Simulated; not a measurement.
This script makes the interaction energy of a dimer with the counterpoise correction of CH₃BO, SMILES B1CO1 with the DFT code, driven from Python.

The script, `dimer.py`:
```python
'''Binding of a CH3BO dimer at a trial geometry.'''

import dft

BASIS = 'def2-SVP'
LEVEL = 'mp2'

FIRST = [
    ('B', (-0.6535, -0.3693, -0.5656)),
    ('C', (0.5117, 0.2123, 0.2563)),
    ('O', (-0.5602, 1.0568, -0.0313)),
    ('H', (-1.2686, -1.3037, -0.6457)),
    ('H', (1.4278, 0.4668, -0.3391)),
    ('H', (0.5429, -0.0627, 1.3253)),
]
SECOND = [
    ('B', (-3.9289, 0.3042, -1.4806)),
    ('C', (-4.9472, 0.3562, -2.6346)),
    ('O', (-5.4369, 0.1107, -1.3521)),
    ('H', (-3.0165, 0.8427, -1.1125)),
    ('H', (-4.9715, -0.5587, -3.2835)),
    ('H', (-5.2276, 1.3611, -2.9962)),
]

def energy(atoms, ghosts=()):
    molecule = dft.Crystal.molecule()
    for symbol, xyz in atoms:
        molecule = molecule.atom(symbol, xyz)
    calc = (
        molecule.calculation()
        .basis(gaussian=BASIS)
        .correlation(LEVEL)
    )
    deck = calc.input()
    if ghosts:
        deck = deck.set(dft.key.basis.gaussian.ghost_atoms, [{'symbol': s, 'position_ang': list(xyz)} for s, xyz in ghosts])
    return dft.Session.from_dict(deck).plan().execute().report['free_energy_ev']


def main() -> None:
    # ghost atoms carry the functions of the partner
    both = energy(FIRST + SECOND)
    alone = energy(FIRST) + energy(SECOND)
    ghosted = energy(FIRST, SECOND) + energy(SECOND, FIRST)
    print(f'dimer {both:.6f} eV')
    print(f'interaction, uncorrected   {96.485332 * (both - alone):8.3f} kJ/mol')
    print(f'interaction, counterpoise  {96.485332 * (both - ghosted):8.3f} kJ/mol')
    print(f'basis-set superposition    {96.485332 * (alone - ghosted):8.3f} kJ/mol')


if __name__ == '__main__':
    main()
```

How large is the interaction at this pose, and how much of it is basis-set superposition?

Uncorrected it is -0.622 kJ/mol, with the counterpoise correction 3.315 kJ/mol; the difference, 3.937 kJ/mol, is the superposition error. The sign changes with the correction, so this basis doesn't settle it.

The run itself:

```console
$ python dimer.py
dimer -7585.746955 eV
interaction, uncorrected     -0.622 kJ/mol
interaction, counterpoise     3.315 kJ/mol
basis-set superposition       3.937 kJ/mol
```

Total energies depend on the basis set; only differences at equal settings carry meaning. The dimer is a generated trial pose of unrelaxed monomers, not a minimum, so the figure is no binding energy, and the basis set is small. Timing: 5.3 s on 1 thread of Arm Neoverse V2, on a shared host, peak memory 0.24 GiB.
